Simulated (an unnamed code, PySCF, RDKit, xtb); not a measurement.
# Si2H2OF2: from the formula to a structure, part 2 of 2

Given the formula Si2H2OF2 and nothing else, which arrangement of the atoms is the most stable in the gas at 298.15 K, and what are its properties?

xtb, the unnamed code and PySCF; isolated molecules. Earlier steps stand in the parts before.

### 13 Density, orbitals and dipole (PBE0/def2-TZVPD)

input.yaml

```yaml
crystal:
  periodic: [false, false, false]
  atoms:
    - {symbol: F, position_ang: [-2.678512, 1.370938, 0.790600]}
    - {symbol: F, position_ang: [1.516034, -0.712501, -0.839501]}
    - {symbol: O, position_ang: [-0.583254, 0.909411, -0.616478]}
    - {symbol: Si, position_ang: [-1.874479, 1.976068, -0.528609]}
    - {symbol: Si, position_ang: [0.177176, -0.429917, 0.046187]}
    - {symbol: H, position_ang: [-0.712916, -1.625682, -0.065857]}
    - {symbol: H, position_ang: [0.604123, -0.130421, 1.447130]}
basis:
  gaussian:
    orbitals: def2-TZVPD
hamiltonian:
  xc: pbe0
output: {forces: true, orbitals: {seedname: orbitals}}
```

Launch:

```console
$ dft run input.yaml --threads 1 --pin off --max-ram 2610MiB --events-out events.jsonl --progress --plain --runs-dir runs
```

What it wrote, cut to the lines that bear on the results:

```text
Warning: RAYON_NUM_THREADS=1 ignored (pool sized by the plan → 1); use --threads N
Functional definition: PBE0
  name "PBE0"
[...]
1272 factors; their error is unknown
[...]
mean field -23263.46788341 eV, -854.9166761705 hartree, gradient 7.0e-5 eV, S^2 0.000000; 0 other end points of the search recorded, 0 dependent functions left out
[...]
reference -23263.46792777 eV, -854.9166778005 hartree; 28, 28 occupied and 196, 196 virtual orbitals, 1272 factors
[...]
Atom 2 at    -0.583254     0.909411    -0.616478 Å, force    -0.353694    -0.140117     0.460286 eV/Å
Atom 3 at    -1.874479     1.976068    -0.528609 Å, force     0.429261    -1.229383     0.841772 eV/Å
Atom 4 at     0.177176    -0.429917     0.046187 Å, force     0.285109     0.519024    -0.760814 eV/Å
Atom 5 at    -0.712916    -1.625682    -0.065857 Å, force     0.243906     0.272986    -0.004540 eV/Å
Atom 6 at     0.604123    -0.130421     1.447130 Å, force    -0.060638    -0.072054    -0.353312 eV/Å
Dipole moment:    -0.108481     0.038680     0.054107 e Å
```

Run time: 13 s. Hardware: 1 thread of AMD EPYC 7R43 (Zen 3), shared host; peak memory 0.57 GiB.

### 14 Frequencies after a tight-binding relaxation (GFN2-xTB)

start.xyz

```xyz
7
c845b
F     -2.678512     1.370938     0.790600
F      1.516034    -0.712501    -0.839501
O     -0.583254     0.909411    -0.616478
Si    -1.874479     1.976068    -0.528609
Si     0.177176    -0.429917     0.046187
H     -0.712916    -1.625682    -0.065857
H      0.604123    -0.130421     1.447130
```

Launch:

```console
$ xtb start.xyz --gfn 2 --ohess tight
```

What it wrote, cut to the lines that bear on the results:

```text
[...]
         ::                     SUMMARY                     ::
         :::::::::::::::::::::::::::::::::::::::::::::::::::::
         :: total energy             -18.213259643607 Eh    ::
         :: gradient norm              0.000136158453 Eh/a0 ::
         :: HOMO-LUMO gap              3.776643432615 eV    ::
         ::.................................................::
         :: SCC energy               -18.285223703036 Eh    ::
         :: -> isotropic ES            0.064195162901 Eh    ::
         :: -> anisotropic ES         -0.004809613750 Eh    ::
         :: -> anisotropic XC         -0.007786590414 Eh    ::
         :: -> dispersion             -0.004400180847 Eh    ::
         :: repulsion energy           0.071964059429 Eh    ::
         :: add. restraining           0.000000000000 Eh    ::
         :: total charge              -0.000000000000 e     ::
         :::::::::::::::::::::::::::::::::::::::::::::::::::::
[...]
          | TOTAL ENERGY              -18.213259643610 Eh   |
          | TOTAL ENTHALPY            -18.179168981181 Eh   |
          | TOTAL FREE ENERGY         -18.219244950176 Eh   |
          | GRADIENT NORM               0.000136049147 Eh/α |
[...]
```

### 15 Electronic excitations (TD-CAM-B3LYP/def2-SVPD)

An in-house driver calls PySCF's response routines at TD-CAM-B3LYP/def2-SVPD; it has no typed input.

What it wrote:

```text
coarse grid: 7752 points
cycle   1  E = -854.5628487530  dE =  2.076e-01  |g| = 9.675e-01  |ddm| = 3.102e+00
cycle   2  E = -854.3942486692  dE =  1.686e-01  |g| = 1.407e+00  |ddm| = 1.937e+00
cycle   3  E = -854.7379160316  dE = -3.437e-01  |g| = 6.942e-02  |ddm| = 9.682e-01
cycle   4  E = -854.7384412596  dE = -5.252e-04  |g| = 5.656e-02  |ddm| = 1.305e-01
cycle   5  E = -854.7389901209  dE = -5.489e-04  |g| = 9.145e-03  |ddm| = 4.314e-02
cycle   6  E = -854.7390067139  dE = -1.659e-05  |g| = 2.166e-03  |ddm| = 1.897e-02
cycle   7  E = -854.7390075500  dE = -8.361e-07  |g| = 1.043e-03  |ddm| = 3.742e-03
final grid: 69016 points
cycle   8  E = -854.8498280742  dE = -5.558e-06  |g| = 1.730e-03  |ddm| = 1.518e-02
cycle   9  E = -854.8498277698  dE =  3.044e-07  |g| = 2.279e-03  |ddm| = 2.807e-03
cycle  10  E = -854.8498285767  dE = -8.069e-07  |g| = 1.053e-04  |ddm| = 1.376e-03
cycle  11  E = -854.8498285788  dE = -2.123e-09  |g| = 7.424e-05  |ddm| = 2.282e-04
cycle  12  E = -854.8498285798  dE = -9.973e-10  |g| = 2.303e-05  |ddm| = 8.189e-05
converged SCF energy = -854.8498285798

Static polarisability (au): isotropic 55.879, principal 51.034 51.551 65.053

Singlet excitations
state   eV       nm        f      main configurations
  1   5.4363    228.1   0.13269   H->L 0.98
  2   7.0251    176.5   0.00031   H-2->L 0.96
  3   7.1376    173.7   0.03548   H-1->L 0.83, H-3->L 0.09
  4   7.6491    162.1   0.33099   H->L+2 0.50, H->L+1 0.34
  5   7.8581    157.8   0.25922   H->L+1 0.46, H->L+2 0.38
  6   8.2514    150.3   0.01903   H->L+3 0.79, H->L+4 0.08
  7   8.3410    148.6   0.00434   H-1->L+3 0.83, H-1->L+2 0.09
  8   8.4444    146.8   0.00589   H-1->L+1 0.84

Triplet excitations (Tamm-Dancoff, eV): 3.1454 5.8532 6.4364
```

The roots found:

| excited state | energy (eV) | strength |
| --- | --- | --- |
| 1 | 5.436 | 0.1327 |
| 2 | 7.025 | 0.0003 |
| 3 | 7.138 | 0.0355 |
| 4 | 7.649 | 0.3310 |
| 5 | 7.858 | 0.2592 |
| 6 | 8.251 | 0.0190 |
| 7 | 8.341 | 0.0043 |
| 8 | 8.444 | 0.0059 |

### 16 NMR shieldings (GIAO PBE0/pcSseg-1)

An in-house driver calls PySCF's response routines at GIAO PBE0/pcSseg-1; it has no typed input.

What it wrote:

```text
coarse grid: 7752 points
cycle   1  E = -854.4887785014  dE =  3.029e-01  |g| = 1.018e+00  |ddm| = 2.452e+00
cycle   2  E = -854.1400294331  dE =  3.487e-01  |g| = 1.735e+00  |ddm| = 1.553e+00
cycle   3  E = -854.6614665871  dE = -5.214e-01  |g| = 1.397e-01  |ddm| = 1.027e+00
cycle   4  E = -854.6641331945  dE = -2.667e-03  |g| = 8.594e-02  |ddm| = 1.366e-01
cycle   5  E = -854.6652792658  dE = -1.146e-03  |g| = 1.206e-02  |ddm| = 4.414e-02
cycle   6  E = -854.6653026613  dE = -2.340e-05  |g| = 4.173e-03  |ddm| = 1.118e-02
cycle   7  E = -854.6653052661  dE = -2.605e-06  |g| = 1.189e-03  |ddm| = 2.774e-03
final grid: 69016 points
cycle   8  E = -854.7129224522  dE = -8.429e-06  |g| = 7.370e-03  |ddm| = 8.149e-03
cycle   9  E = -854.7129029138  dE =  1.954e-05  |g| = 1.275e-02  |ddm| = 9.917e-03
cycle  10  E = -854.7129310918  dE = -2.818e-05  |g| = 6.606e-04  |ddm| = 6.826e-03
cycle  11  E = -854.7129311543  dE = -6.246e-08  |g| = 2.878e-04  |ddm| = 4.957e-04
cycle  12  E = -854.7129311661  dE = -1.183e-08  |g| = 2.833e-05  |ddm| = 1.441e-04
cycle  13  E = -854.7129311662  dE = -1.146e-10  |g| = 7.451e-06  |ddm| = 2.554e-05
converged SCF energy = -854.7129311662

GIAO shielding tensors (ppm)
atom      isotropic    diamagn.    paramagn.     s11        s22        s33       span
  0 F      120.261     474.444    -354.183   -165.563    190.710    335.638    501.201
  1 F      343.477     469.607    -126.130    256.266    373.058    401.108    144.841
  2 O      111.524     399.171    -287.647    -27.756     99.752    262.577    290.333
  3 Si     320.191     875.237    -555.046    110.270    323.948    526.356    416.086
  4 Si     379.896     876.816    -496.921    354.950    388.177    396.560     41.610
  5 H       25.848      28.652      -2.804     22.384     24.479     30.682      8.298
  6 H       25.845      28.919      -3.074     22.374     24.492     30.668      8.295
```

Isotropic shieldings, averaged over atoms that the bond graph makes equivalent (absolute, not shifts):

| atoms | shielding (ppm) |
| --- | --- |
| F1 | 120.3 |
| F2 | 343.5 |
| O3 | 111.5 |
| Si4 | 320.2 |
| Si5 | 379.9 |
| H6, H7 | 25.85 |

### 17 The cation at the same geometry (PBE0/def2-TZVPD)

input.yaml

```yaml
crystal:
  periodic: [false, false, false]
  atoms:
    - symbol: F
      position_ang: [-2.678512, 1.370938, 0.790600]
    - symbol: F
      position_ang: [1.516034, -0.712501, -0.839501]
    - symbol: O
      position_ang: [-0.583254, 0.909411, -0.616478]
    - symbol: Si
      position_ang: [-1.874479, 1.976068, -0.528609]
    - symbol: Si
      position_ang: [0.177176, -0.429917, 0.046187]
    - symbol: H
      position_ang: [-0.712916, -1.625682, -0.065857]
    - symbol: H
      position_ang: [0.604123, -0.130421, 1.447130]
basis:
  gaussian: {orbitals: def2-TZVPD}
total_charge: 1
magnetization: {spin_polarized: true, initial_magnetization: 1}
hamiltonian: {xc: {name: PBE0}}
```

Launch:

```console
$ dft run input.yaml --threads 1 --pin off --max-ram 2610MiB --events-out events.jsonl --progress --plain --runs-dir runs
```

What it wrote, cut to the lines that bear on the results:

```text
Warning: RAYON_NUM_THREADS=1 ignored (pool sized by the plan → 1); use --threads N
[... 2 set-up lines as earlier in the session ...]
[...]
1272 factors; their error is unknown
[...]
mean field -23252.96157272 eV, -854.5305763739 hartree, gradient 4.4e-6 eV, S^2 0.754594; 3 other end points of the search recorded, 0 dependent functions left out
reference -23252.96161773 eV, -854.5305780281 hartree; 28, 27 occupied and 196, 197 virtual orbitals, 1272 factors
Total energy: -23252.96161773 eV, -854.5305780281 hartree
```

Run time: 34 s. Hardware: 1 thread of AMD EPYC 7R43 (Zen 3), shared host; peak memory 0.68 GiB.

Difference from the parent: 10.51 eV.

### 18 The anion at the same geometry (PBE0/def2-TZVPD)

input.yaml: that of step 17 with these lines changed.

```diff
@@ -19,4 +19,5 @@
   gaussian: {orbitals: def2-TZVPD}
-total_charge: 1
+total_charge: -1
 magnetization: {spin_polarized: true, initial_magnetization: 1}
+scf: {lower_state_search: off}
 hamiltonian: {xc: {name: PBE0}}
```

Launch:

```console
$ dft run input.yaml --threads 1 --pin off --max-ram 2610MiB --events-out events.jsonl --progress --plain --runs-dir runs
```

What it wrote, cut to the lines that bear on the results:

```text
Warning: RAYON_NUM_THREADS=1 ignored (pool sized by the plan → 1); use --threads N
[... 2 set-up lines as earlier in the session ...]
[...]
1272 factors; their error is unknown
[...]
mean field -23263.76895952 eV, -854.9277405132 hartree, gradient 7.4e-6 eV, S^2 0.760909; 0 other end points of the search recorded, 0 dependent functions left out
reference -23263.76900358 eV, -854.9277421326 hartree; 29, 28 occupied and 195, 196 virtual orbitals, 1272 factors
Total energy: -23263.76900358 eV, -854.9277421326 hartree
Checks for a lower state left out: stability, starts, cluster_reference, orbital_swaps, neighbouring_geometries, increment
```

Wall time 13 s (1 thread of AMD EPYC 7R43 (Zen 3), shared host); peak memory 0.61 GiB.

Parent less the species with the added electron: 0.30 eV.

### 19 The triplet at the same geometry (PBE0/def2-TZVPD)

input.yaml: that of step 18 with these lines changed.

```diff
@@ -19,5 +19,3 @@
   gaussian: {orbitals: def2-TZVPD}
-total_charge: -1
-magnetization: {spin_polarized: true, initial_magnetization: 1}
-scf: {lower_state_search: off}
+magnetization: {spin_polarized: true, initial_magnetization: 2}
 hamiltonian: {xc: {name: PBE0}}
```

Launch:

```console
$ dft run input.yaml --threads 1 --pin off --max-ram 2610MiB --events-out events.jsonl --progress --plain --runs-dir runs
```

What it wrote, cut to the lines that bear on the results:

```text
Warning: RAYON_NUM_THREADS=1 ignored (pool sized by the plan → 1); use --threads N
[... 2 set-up lines as earlier in the session ...]
[...]
1272 factors; their error is unknown
[...]
mean field -23260.42556025 eV, -854.8048728565 hartree, gradient 3.8e-5 eV, S^2 2.001731; 0 other end points of the search recorded, 0 dependent functions left out
reference -23260.42560388 eV, -854.8048744597 hartree; 29, 27 occupied and 195, 197 virtual orbitals, 1272 factors
Total energy: -23260.42560388 eV, -854.8048744597 hartree
```

It took 17 s on 1 thread of AMD EPYC 7R43 (Zen 3), shared host; peak memory 0.69 GiB.

It lies 3.04 eV above the singlet.

### 20 Stability of the closed-shell solution (PBE0/def2-SVP)

run.py

```python
# F[Si]O[SiH2]F
from pyscf import gto, dft

system = gto.M(
    atom='''
F   -2.678512   1.370938   0.790600
F    1.516034  -0.712501  -0.839501
O   -0.583254   0.909411  -0.616478
Si  -1.874479   1.976068  -0.528609
Si   0.177176  -0.429917   0.046187
H   -0.712916  -1.625682  -0.065857
H    0.604123  -0.130421   1.447130
''',
    max_memory=1860,
    charge=0,
    verbose=3,
    basis='def2-svp',
)

mf = dft.RKS(system, xc='pbe0')
mf = mf.density_fit(auxbasis='def2-universal-jkfit')
mf.grids.level = 3
mf.max_cycle = 100
mf.kernel()
if not mf.converged:
    mf = mf.newton().run(mf.mo_coeff, mf.mo_occ)

e_tot = mf.e_tot
print('E = %.10f Eh' % e_tot)
mo_i, mo_e, stable_i, stable_e = mf.stability(internal=True, external=True, return_status=True)
print('stable: internal', stable_i, 'external', stable_e)
```

Launch:

```console
$ OMP_NUM_THREADS=1 python run.py
```

What it wrote:

```text
converged SCF energy = -854.350140313516
E = -854.3501403135 Eh
<class 'pyscf.df.df_jk.DFRKS'> wavefunction is stable in the internal stability analysis
<class 'pyscf.df.df_jk.DFRKS'> wavefunction is stable in the real -> complex stability analysis
<class 'pyscf.df.df_jk.DFRKS'> wavefunction is stable in the RHF/RKS -> UHF/UKS stability analysis
stable: internal True external True
```

### 21 What came out

This closing draws on all 2 parts.

```
                                                      quantity                                                                     value
                                        lowest structure found                                                F[Si]O[SiH2]F, singlet, Cs
                                                 next finalist                        F[SiH](F)O[SiH], singlet, 9.9 kcal/mol higher in G
                     share at equilibrium, among the finalists                                                                   100.0 %
                                                        funnel  45 starts, 33 minima at GFN2-xTB, 12 screening runs, 5 relaxed, 3 ranked
harmonic wavenumbers, lowest and highest (PBE-D3(BJ)/def2-SVP)                                                          24 and 2222 cm⁻¹
                           rotational constants, same geometry                                             0.3327, 0.04774, 0.04241 cm⁻¹
                               dipole moment (PBE0/def2-TZVPD)                                                                    0.61 D
                                 HOMO energy (PBE0/def2-TZVPD)                                                                  -8.20 eV
                                 LUMO energy (PBE0/def2-TZVPD)                                                                  -2.16 eV
                               HOMO–LUMO gap (PBE0/def2-TZVPD)                                                                   6.05 eV
                    lowest excitation (TD-CAM-B3LYP/def2-SVPD)                                                       5.44 eV (f = 0.133)
                  strongest of the states computed, same level                                                       7.65 eV (f = 0.331)
           lowest triplet excitation, same level, Tamm-Dancoff                                                                   3.15 eV
                                    vertical ionisation energy                                                                  10.51 eV
                                    vertical electron affinity                                                                   0.30 eV
                                 vertical triplet less singlet                                                                  +3.04 eV
```

**Reading.** The lowest structure found is `F[Si]O[SiH2]F`. Among the finalists first place is clear (9.9 kcal/mol); structures outside the list aren't covered. GFN2-xTB, HF/STO-3G, r2SCAN-D4/def2-SVP, PBE-D3(BJ)/def2-SVP, HF/def2-SVP and MP2/def2-SVP already put its bonding pattern lowest among the structures in one piece. Lowest found is not proven lowest: the search is finite, and each finalist counts with one conformer. Patterns outside the rules of the enumeration were met only by chance.
